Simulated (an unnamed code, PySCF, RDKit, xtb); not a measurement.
# CH5AlOS: a search for the lowest isomer, part 2 of 2

Task: start from the formula CH5AlOS, draw up candidate structures, narrow them down in stages, and characterise the one that lies lowest at 298.15 K.

xtb, the unnamed code and PySCF; isolated molecules.

### 11 c873a at CCSD(T)/def2-SVP

File input.yaml:

```yaml
crystal:
  periodic: [false, false, false]
  atoms:
    - {symbol: C, position_ang: [-0.705702, -2.014609, 1.007810]}
    - {symbol: Al, position_ang: [1.610466, -1.532733, -1.020999]}
    - {symbol: O, position_ang: [0.324585, -0.766560, -1.842052]}
    - {symbol: S, position_ang: [1.089692, -2.414529, 0.894135]}
    - {symbol: H, position_ang: [-1.266806, -2.955499, 1.090115]}
    - {symbol: H, position_ang: [-0.871121, -1.414814, 1.913216]}
    - {symbol: H, position_ang: [-1.050609, -1.455842, 0.127547]}
    - {symbol: H, position_ang: [3.085306, -1.614570, -1.580791]}
    - {symbol: H, position_ang: [0.361045, -0.324116, -2.693630]}
basis:
  gaussian: {orbitals: def2-SVP}
magnetization: {spin_polarized: false, initial_magnetization: 0}
correlation: {method: ccsd_t, frozen_orbitals: {H: 0, S: 5, O: 1, C: 1, Al: 5}}
```

Launch:

```sh
$ dft run input.yaml --threads 1 --pin off --max-ram 2610MiB --events-out events.jsonl --progress --plain --runs-dir runs
```

The program printed (excerpt; [...] marks lines left out):

```text
Warning: RAYON_NUM_THREADS=1 ignored (pool sized by the plan → 1); use --threads N
Functional definition: HF
  name "HF"
[...]
854 factors; integrals over basis functions are off by at most 1.1e-3 eV
[...]
mean field -20541.59957175 eV, -754.8898606655 hartree, gradient 2.0e-6 eV, S^2 0.000000; 0 other end points of the search recorded, 0 dependent functions left out
12 core orbitals not correlated: weight in the atoms' cores, before any rotation towards them, 1.000 or more for the frozen orbitals, at most 0.000 for the correlated occupied ones
reference -20541.59957175 eV, -754.8898606655 hartree; 12, 12 occupied and 65, 65 virtual orbitals, 854 factors
second order -14.30598451 eV of doubles, -0.00000000 eV of singles
cycle   1  -14.99698144 eV  change   -6.9e-1 eV  update   8.9e-2
[...]
cycle   9  -15.47313946 eV  change   -3.6e-6 eV  update   1.2e-5
perturbative correction -0.39469501 eV, -0.0145047739 hartree
Total energy: -20557.46740621 eV, -755.4729928265 hartree
```

Run time: 14 s. Hardware: 1 thread of Intel Xeon at 2.50GHz (Skylake/Cascade Lake), shared host.

### 12 Putting it together

Energies in kcal/mol from c947a; G adds the thermal terms to the CCSD(T)/def2-SVP + MP2/def2-TZVPP - MP2/def2-SVP energy. The columns left of the relaxed level are at the tight-binding geometries.

```
label               SMILES     spin  GFN2-xTB  HF/STO-3G  r2SCAN-D4/def2-SVP  r2SCAN-D4/def2-SVP, relaxed  HF/def2-SVP  MP2/def2-SVP  CCSD(T)/def2-SVP + MP2/def2-TZVPP - MP2/def2-SVP     G  share at equilibrium     T1
c947a  [CH3][Al]([OH])[SH]  singlet       0.0        0.0                 0.0                          0.0          0.0           0.0                                               0.0   0.0               100.0 %  0.012
c873b        C[S][AlH][OH]  singlet      -5.5       13.5                17.3                         17.1         16.3          16.5                                              16.3  18.1               < 0.1 %  0.012
c873a        C[S][AlH][OH]  singlet      -3.2       13.4                17.3                         17.0         16.2          16.5                                              16.3  18.5               < 0.1 %  0.012
```

Lowest found: c947a, `[CH3][Al]([OH])[SH]`, a singlet of point group C1. Bond lengths: C1–Al2 1.940 Å, Al2–O3 1.703 Å, Al2–S4 2.199 Å, C1–H5 1.102 Å, C1–H6 1.102 Å, C1–H7 1.104 Å, O3–H8 0.960 Å, S4–H9 1.352 Å. Some angles: C1–Al2–O3 118.6°, C1–Al2–S4 123.4°, O3–Al2–S4 118.0°, Al2–C1–H5 110.7°, Al2–C1–H6 113.2°, Al2–C1–H7 110.7°, Al2–O3–H8 128.0°, Al2–S4–H9 93.6°, H5–C1–H6 108.1°, H5–C1–H7 107.1°.

```xyz
9

C     0.8500   -1.2174   -1.6873
Al    0.8031   -2.1588    0.0080
O    -0.4671   -1.8237    1.0912
S     2.2964   -3.6599    0.6023
H     0.2787   -0.2768   -1.6262
H     1.8723   -0.9757   -2.0209
H     0.3886   -1.8256   -2.4848
H    -0.6323   -2.2222    1.9490
H     3.0079   -3.5272   -0.5398
```

### 13 Density, orbitals and dipole (PBE0/def2-TZVPD)

File input.yaml:

```yaml
crystal:
  periodic: [false, false, false]
  atoms:
    - symbol: C
      position_ang: [0.849967, -1.217368, -1.687330]
    - symbol: Al
      position_ang: [0.803119, -2.158787, 0.007998]
    - symbol: O
      position_ang: [-0.467052, -1.823665, 1.091217]
    - symbol: S
      position_ang: [2.296409, -3.659874, 0.602342]
    - symbol: H
      position_ang: [0.278700, -0.276802, -1.626209]
    - symbol: H
      position_ang: [1.872269, -0.975713, -2.020883]
    - symbol: H
      position_ang: [0.388633, -1.825634, -2.484782]
    - symbol: H
      position_ang: [-0.632269, -2.222222, 1.949031]
    - symbol: H
      position_ang: [3.007941, -3.527221, -0.539765]
basis:
  gaussian: {orbitals: def2-TZVPD}
hamiltonian: {xc: pbe0}
output: {forces: true, orbitals: {seedname: orbitals}}
```

Launch:

```sh
$ dft run input.yaml --threads 1 --pin off --max-ram 2610MiB --events-out events.jsonl --progress --plain --runs-dir runs
```

The program printed (excerpt; [...] marks lines left out):

```text
Warning: RAYON_NUM_THREADS=1 ignored (pool sized by the plan → 1); use --threads N
Functional definition: PBE0
  name "PBE0"
[...]
1222 factors; their error is unknown
[...]
mean field -20592.56116902 eV, -756.7626648223 hartree, gradient 2.7e-5 eV, S^2 0.000000; 0 other end points of the search recorded, 0 dependent functions left out
[...]
reference -20592.56121802 eV, -756.7626666230 hartree; 24, 24 occupied and 187, 187 virtual orbitals, 1222 factors
[...]
Atom 4 at     0.278700    -0.276802    -1.626209 Å, force     0.152514    -0.253918    -0.007392 eV/Å
Atom 5 at     1.872269    -0.975713    -2.020883 Å, force    -0.270069    -0.082857     0.129298 eV/Å
Atom 6 at     0.388633    -1.825634    -2.484782 Å, force     0.119161     0.150732     0.224281 eV/Å
Atom 7 at    -0.632269    -2.222222     1.949031 Å, force     0.113393     0.084128    -0.276345 eV/Å
Atom 8 at     3.007941    -3.527221    -0.539765 Å, force    -0.125240    -0.007311     0.173621 eV/Å
Dipole moment:     0.022240     0.054673    -0.130855 e Å
```

Run time: 27 s. Hardware: 1 thread of Intel Xeon at 2.50GHz (Skylake/Cascade Lake), shared host; peak memory 0.51 GiB.

### 14 Frequencies after a tight-binding relaxation (GFN2-xTB)

File start.xyz:

```xyz
9
c947a
C      0.849967    -1.217368    -1.687330
Al     0.803119    -2.158787     0.007998
O     -0.467052    -1.823665     1.091217
S      2.296409    -3.659874     0.602342
H      0.278700    -0.276802    -1.626209
H      1.872269    -0.975713    -2.020883
H      0.388633    -1.825634    -2.484782
H     -0.632269    -2.222222     1.949031
H      3.007941    -3.527221    -0.539765
```

Launch:

```sh
$ xtb start.xyz --gfn 2 --ohess tight
```

The program printed (excerpt; [...] marks lines left out):

```text
[...]
         ::                     SUMMARY                     ::
         :::::::::::::::::::::::::::::::::::::::::::::::::::::
         :: total energy             -13.160393738555 Eh    ::
         :: gradient norm              0.000258627184 Eh/a0 ::
         :: HOMO-LUMO gap              3.910757265309 eV    ::
         ::.................................................::
         :: SCC energy               -13.277150111611 Eh    ::
         :: -> isotropic ES            0.060044898691 Eh    ::
         :: -> anisotropic ES          0.001990455070 Eh    ::
         :: -> anisotropic XC          0.000017599548 Eh    ::
         :: -> dispersion             -0.004115731595 Eh    ::
         :: repulsion energy           0.116756373056 Eh    ::
         :: add. restraining           0.000000000000 Eh    ::
         :: total charge              -0.000000000000 e     ::
         :::::::::::::::::::::::::::::::::::::::::::::::::::::
[...]
          | TOTAL ENERGY              -13.160393738575 Eh   |
          | TOTAL ENTHALPY            -13.095771400825 Eh   |
          | TOTAL FREE ENERGY         -13.136616420405 Eh   |
          | GRADIENT NORM               0.000258646294 Eh/α |
[...]
```

### 15 Electronic excitations (TD-B3LYP/def2-SVPD)

An in-house driver calls PySCF's response routines at TD-B3LYP/def2-SVPD; it has no typed input.

The program printed:

```text
coarse grid: 8520 points
cycle   1  E = -756.5892902641  dE =  1.453e-01  |g| = 8.697e-01  |ddm| = 3.413e+00
cycle   2  E = -756.1517713081  dE =  4.375e-01  |g| = 1.675e+00  |ddm| = 2.735e+00
cycle   3  E = -756.7407252961  dE = -5.890e-01  |g| = 1.957e-01  |ddm| = 1.810e+00
cycle   4  E = -756.7497629539  dE = -9.038e-03  |g| = 6.297e-02  |ddm| = 3.267e-01
cycle   5  E = -756.7507896744  dE = -1.027e-03  |g| = 1.070e-02  |ddm| = 8.334e-02
cycle   6  E = -756.7508192363  dE = -2.956e-05  |g| = 3.618e-03  |ddm| = 1.871e-02
cycle   7  E = -756.7508226108  dE = -3.374e-06  |g| = 9.325e-04  |ddm| = 5.494e-03
final grid: 72912 points
cycle   8  E = -756.8437013753  dE = -1.721e-05  |g| = 2.847e-03  |ddm| = 6.048e-02
cycle   9  E = -756.8436997834  dE =  1.592e-06  |g| = 3.771e-03  |ddm| = 8.421e-03
cycle  10  E = -756.8437034776  dE = -3.694e-06  |g| = 3.952e-04  |ddm| = 4.202e-03
cycle  11  E = -756.8437035033  dE = -2.572e-08  |g| = 1.777e-04  |ddm| = 6.808e-04
cycle  12  E = -756.8437035094  dE = -6.101e-09  |g| = 3.192e-05  |ddm| = 1.818e-04
cycle  13  E = -756.8437035097  dE = -2.902e-10  |g| = 8.775e-06  |ddm| = 6.031e-05
converged SCF energy = -756.8437035097

Static polarisability (au): isotropic 64.968, principal 54.732 63.951 76.221

Singlet excitations
state   eV       nm        f      main configurations
  1   5.5922    221.7   0.04293   H->L 0.98
  2   6.2470    198.5   0.01115   H->L+1 0.60, H-1->L 0.31
  3   6.3661    194.8   0.01376   H->L+2 0.81, H-1->L 0.12
  4   6.4951    190.9   0.18173   H-1->L 0.54, H->L+1 0.32
  5   6.6244    187.2   0.00066   H-1->L+1 0.98
  6   6.9142    179.3   0.02130   H->L+3 0.96
  7   7.2598    170.8   0.04190   H-2->L 0.94
  8   7.3533    168.6   0.04330   H-3->L 0.47, H-1->L+2 0.44

Triplet excitations (Tamm-Dancoff, eV): 5.3321 5.5893 5.9232
```

The roots found:

```
excited state  energy (eV)  strength
            1        5.592    0.0429
            2        6.247    0.0112
            3        6.366    0.0138
            4        6.495    0.1817
            5        6.624    0.0007
            6        6.914    0.0213
            7        7.260    0.0419
            8        7.353    0.0433
```

### 16 NMR shieldings (GIAO PBE0/pcSseg-1)

An in-house driver calls PySCF's response routines at GIAO PBE0/pcSseg-1; it has no typed input.

The program printed:

```text
coarse grid: 8520 points
cycle   1  E = -756.4733424713  dE =  1.472e-01  |g| = 8.394e-01  |ddm| = 2.634e+00
cycle   2  E = -756.2204263828  dE =  2.529e-01  |g| = 1.402e+00  |ddm| = 1.549e+00
cycle   3  E = -756.6082683886  dE = -3.878e-01  |g| = 1.585e-01  |ddm| = 1.103e+00
cycle   4  E = -756.6138878617  dE = -5.619e-03  |g| = 4.877e-02  |ddm| = 1.701e-01
cycle   5  E = -756.6144227451  dE = -5.349e-04  |g| = 8.097e-03  |ddm| = 3.982e-02
cycle   6  E = -756.6144376293  dE = -1.488e-05  |g| = 3.860e-03  |ddm| = 1.226e-02
cycle   7  E = -756.6144411109  dE = -3.482e-06  |g| = 5.839e-04  |ddm| = 3.964e-03
final grid: 72912 points
cycle   8  E = -756.6486081146  dE = -1.373e-05  |g| = 7.567e-03  |ddm| = 1.493e-02
cycle   9  E = -756.6485959527  dE =  1.216e-05  |g| = 1.084e-02  |ddm| = 1.305e-02
cycle  10  E = -756.6486200136  dE = -2.406e-05  |g| = 9.298e-04  |ddm| = 7.488e-03
cycle  11  E = -756.6486201812  dE = -1.676e-07  |g| = 1.465e-04  |ddm| = 8.131e-04
cycle  12  E = -756.6486201864  dE = -5.210e-09  |g| = 3.997e-05  |ddm| = 1.497e-04
cycle  13  E = -756.6486201868  dE = -3.687e-10  |g| = 7.366e-06  |ddm| = 3.870e-05
converged SCF energy = -756.6486201868

GIAO shielding tensors (ppm)
atom      isotropic    diamagn.    paramagn.     s11        s22        s33       span
  0 C      197.193     253.274     -56.081    189.511    196.669    205.399     15.888
  1 Al     371.591     797.329    -425.737    335.138    347.656    431.979     96.841
  2 O      274.526     387.749    -113.223    217.578    296.663    309.337     91.759
  3 S      719.999    1057.030    -337.031    689.601    699.158    771.236     81.635
  4 H       31.435      32.697      -1.261     26.408     28.285     39.613     13.205
  5 H       31.761      30.482       1.279     27.148     29.416     38.721     11.573
  6 H       31.428      29.064       2.364     27.185     28.412     38.687     11.503
  7 H       28.836      30.414      -1.578     21.714     23.276     41.516     19.802
  8 H       30.951      29.101       1.850     23.720     28.154     40.979     17.259
```

Isotropic shieldings, averaged over atoms that the bond graph makes equivalent (absolute, not shifts):

```
     atoms  shielding (ppm)
        C1            197.2
       Al2            371.6
        O3            274.5
        S4            720.0
H5, H6, H7            31.54
        H8            28.84
        H9            30.95
```

### 17 The cation at the same geometry (PBE0/def2-TZVPD)

input.yaml: that of step 13 with these lines changed.

```diff
@@ -22,4 +22,9 @@
 basis:
-  gaussian: {orbitals: def2-TZVPD}
-hamiltonian: {xc: pbe0}
-output: {forces: true, orbitals: {seedname: orbitals}}
+  gaussian:
+    orbitals: def2-TZVPD
+total_charge: 1
+magnetization:
+  spin_polarized: true
+  initial_magnetization: 1
+hamiltonian:
+  xc: pbe0
```

Launch:

```sh
$ dft run input.yaml --threads 1 --pin off --max-ram 2610MiB --events-out events.jsonl --progress --plain --runs-dir runs
```

The program printed (excerpt; [...] marks lines left out):

```text
Warning: RAYON_NUM_THREADS=1 ignored (pool sized by the plan → 1); use --threads N
[... 2 set-up lines as earlier in the session ...]
[...]
1222 factors; their error is unknown
[...]
mean field -20582.68477005 eV, -756.3997138546 hartree, gradient 4.1e-6 eV, S^2 0.757063; 7 other end points of the search recorded, 0 dependent functions left out
reference -20582.68480953 eV, -756.3997153054 hartree; 24, 23 occupied and 187, 188 virtual orbitals, 1222 factors
Total energy: -20582.68480953 eV, -756.3997153054 hartree
```

Wall time 2.6 min (1 thread of Intel Xeon at 2.50GHz (Skylake/Cascade Lake), shared host); peak memory 0.85 GiB.

Difference from the parent: 9.88 eV.

### 18 The anion at the same geometry (PBE0/def2-TZVPD)

File input.yaml:

```yaml
crystal:
  periodic: [false, false, false]
  atoms:
    - {symbol: C, position_ang: [0.849967, -1.217368, -1.687330]}
    - {symbol: Al, position_ang: [0.803119, -2.158787, 0.007998]}
    - {symbol: O, position_ang: [-0.467052, -1.823665, 1.091217]}
    - {symbol: S, position_ang: [2.296409, -3.659874, 0.602342]}
    - {symbol: H, position_ang: [0.278700, -0.276802, -1.626209]}
    - {symbol: H, position_ang: [1.872269, -0.975713, -2.020883]}
    - {symbol: H, position_ang: [0.388633, -1.825634, -2.484782]}
    - {symbol: H, position_ang: [-0.632269, -2.222222, 1.949031]}
    - {symbol: H, position_ang: [3.007941, -3.527221, -0.539765]}
basis:
  gaussian:
    orbitals: def2-TZVPD
total_charge: -1
magnetization:
  spin_polarized: true
  initial_magnetization: 1
hamiltonian:
  xc: {name: PBE0}
scf:
  lower_state_search: "off"
```

Launch:

```sh
$ dft run input.yaml --threads 1 --pin off --max-ram 2610MiB --events-out events.jsonl --progress --plain --runs-dir runs
```

The program printed (excerpt; [...] marks lines left out):

```text
Warning: RAYON_NUM_THREADS=1 ignored (pool sized by the plan → 1); use --threads N
[... 2 set-up lines as earlier in the session ...]
[...]
1222 factors; their error is unknown
[...]
mean field -20592.23115200 eV, -756.7505369204 hartree, gradient 1.5e-6 eV, S^2 0.750733; 0 other end points of the search recorded, 0 dependent functions left out
reference -20592.23118914 eV, -756.7505382853 hartree; 25, 24 occupied and 186, 187 virtual orbitals, 1222 factors
Total energy: -20592.23118914 eV, -756.7505382853 hartree
Checks for a lower state left out: stability, starts, cluster_reference, orbital_swaps, neighbouring_geometries, increment
```

Run time: 24 s. Hardware: 1 thread of Intel Xeon at 2.50GHz (Skylake/Cascade Lake), shared host; peak memory 0.55 GiB.

Parent less the species with the added electron: -0.33 eV. The extra electron isn't bound at this geometry, so the number measures the basis, not the molecule.

### 19 The triplet at the same geometry (PBE0/def2-TZVPD)

input.yaml: that of step 18 with these lines changed.

```diff
@@ -1 +1,4 @@
+basis:
+  gaussian:
+    orbitals: def2-TZVPD
 crystal:
@@ -12,12 +15,7 @@
     - {symbol: H, position_ang: [3.007941, -3.527221, -0.539765]}
-basis:
-  gaussian:
-    orbitals: def2-TZVPD
-total_charge: -1
+total_charge: 0
 magnetization:
   spin_polarized: true
-  initial_magnetization: 1
+  initial_magnetization: 2
 hamiltonian:
   xc: {name: PBE0}
-scf:
-  lower_state_search: "off"
```

Launch:

```sh
$ dft run input.yaml --threads 1 --pin off --max-ram 2610MiB --events-out events.jsonl --progress --plain --runs-dir runs
```

The program printed (excerpt; [...] marks lines left out):

```text
Warning: RAYON_NUM_THREADS=1 ignored (pool sized by the plan → 1); use --threads N
[... 2 set-up lines as earlier in the session ...]
[...]
1222 factors; their error is unknown
[...]
mean field -20587.04926451 eV, -756.5601060675 hartree, gradient 6.5e-6 eV, S^2 2.005842; 8 other end points of the search recorded, 0 dependent functions left out
reference -20587.04932025 eV, -756.5601081159 hartree; 25, 23 occupied and 186, 188 virtual orbitals, 1222 factors
Total energy: -20587.04932025 eV, -756.5601081159 hartree
```

Run time: 2.2 min. Hardware: 1 thread of Intel Xeon at 2.50GHz (Skylake/Cascade Lake), shared host; peak memory 0.88 GiB.

It lies 5.51 eV above the singlet.

### 20 Stability of the closed-shell solution (PBE0/def2-SVP)

File calc.py:

```python
from pyscf import gto, dft

system = gto.M(
    atom='''
C    0.849967  -1.217368  -1.687330
Al   0.803119  -2.158787   0.007998
O   -0.467052  -1.823665   1.091217
S    2.296409  -3.659874   0.602342
H    0.278700  -0.276802  -1.626209
H    1.872269  -0.975713  -2.020883
H    0.388633  -1.825634  -2.484782
H   -0.632269  -2.222222   1.949031
H    3.007941  -3.527221  -0.539765
''',
    max_memory=1860,
    basis='def2-svp',
    spin=0,
    verbose=3,
)

myscf = dft.RKS(system, xc='pbe0')
myscf = myscf.density_fit(auxbasis='def2-universal-jkfit')
myscf.grids.level = 3
myscf.max_cycle = 100
myscf.kernel()
if not myscf.converged:
    myscf = myscf.newton().run(myscf.mo_coeff, myscf.mo_occ)

energy = myscf.e_tot
print(f'total energy: {energy:.8f} hartree')
mo_i, mo_e, stable_i, stable_e = myscf.stability(internal=True, external=True, return_status=True)
print('stable: internal', stable_i, 'external', stable_e)
```

Launch:

```sh
$ OMP_NUM_THREADS=1 python calc.py
```

The program printed:

```text
converged SCF energy = -756.396300595389
total energy: -756.39630060 hartree
<class 'pyscf.df.df_jk.DFRKS'> wavefunction is stable in the internal stability analysis
<class 'pyscf.df.df_jk.DFRKS'> wavefunction is stable in the real -> complex stability analysis
<class 'pyscf.df.df_jk.DFRKS'> wavefunction is stable in the RHF/RKS -> UHF/UKS stability analysis
stable: internal True external True
```

### 21 What came out

This closing draws on all 2 parts.

```
                                                     quantity                                                                     value
                                       lowest structure found                                          [CH3][Al]([OH])[SH], singlet, C1
                                                next finalist                         C[S][AlH][OH], singlet, 18.1 kcal/mol higher in G
                    share at equilibrium, among the finalists                                                                   100.0 %
                                                       funnel  89 starts, 61 minima at GFN2-xTB, 17 screening runs, 3 relaxed, 3 ranked
harmonic wavenumbers, lowest and highest (r2SCAN-D4/def2-SVP)                                                          19 and 3948 cm⁻¹
                          rotational constants, same geometry                                             0.1903, 0.09775, 0.06537 cm⁻¹
                              dipole moment (PBE0/def2-TZVPD)                                                                    0.69 D
                                HOMO energy (PBE0/def2-TZVPD)                                                                  -7.62 eV
                                LUMO energy (PBE0/def2-TZVPD)                                                                  -0.68 eV
                              HOMO–LUMO gap (PBE0/def2-TZVPD)                                                                   6.93 eV
                       lowest excitation (TD-B3LYP/def2-SVPD)                                                       5.59 eV (f = 0.043)
                 strongest of the states computed, same level                                                       6.50 eV (f = 0.182)
          lowest triplet excitation, same level, Tamm-Dancoff                                                                   5.33 eV
                                   vertical ionisation energy                                                                   9.88 eV
                                   vertical electron affinity                        -0.33 eV (unbound: the value depends on the basis)
                                vertical triplet less singlet                                                                  +5.51 eV
```

In words: `[CH3][Al]([OH])[SH]` comes out lowest. Among the finalists first place is clear (18.1 kcal/mol); structures outside the list aren't covered. HF/STO-3G, r2SCAN-D4/def2-SVP, r2SCAN-D4/def2-SVP, relaxed, HF/def2-SVP and MP2/def2-SVP already put its bonding pattern lowest among the structures in one piece; GFN2-xTB favours the singlet C[S][AlH][OH]. One minimum inside the window was never screened. Lowest found is not proven lowest: the search is finite, and each finalist counts with one conformer. Patterns outside the rules of the enumeration were met only by chance. The lowest isomer need not be the one that is made and kept in a bottle, which depends on barriers.
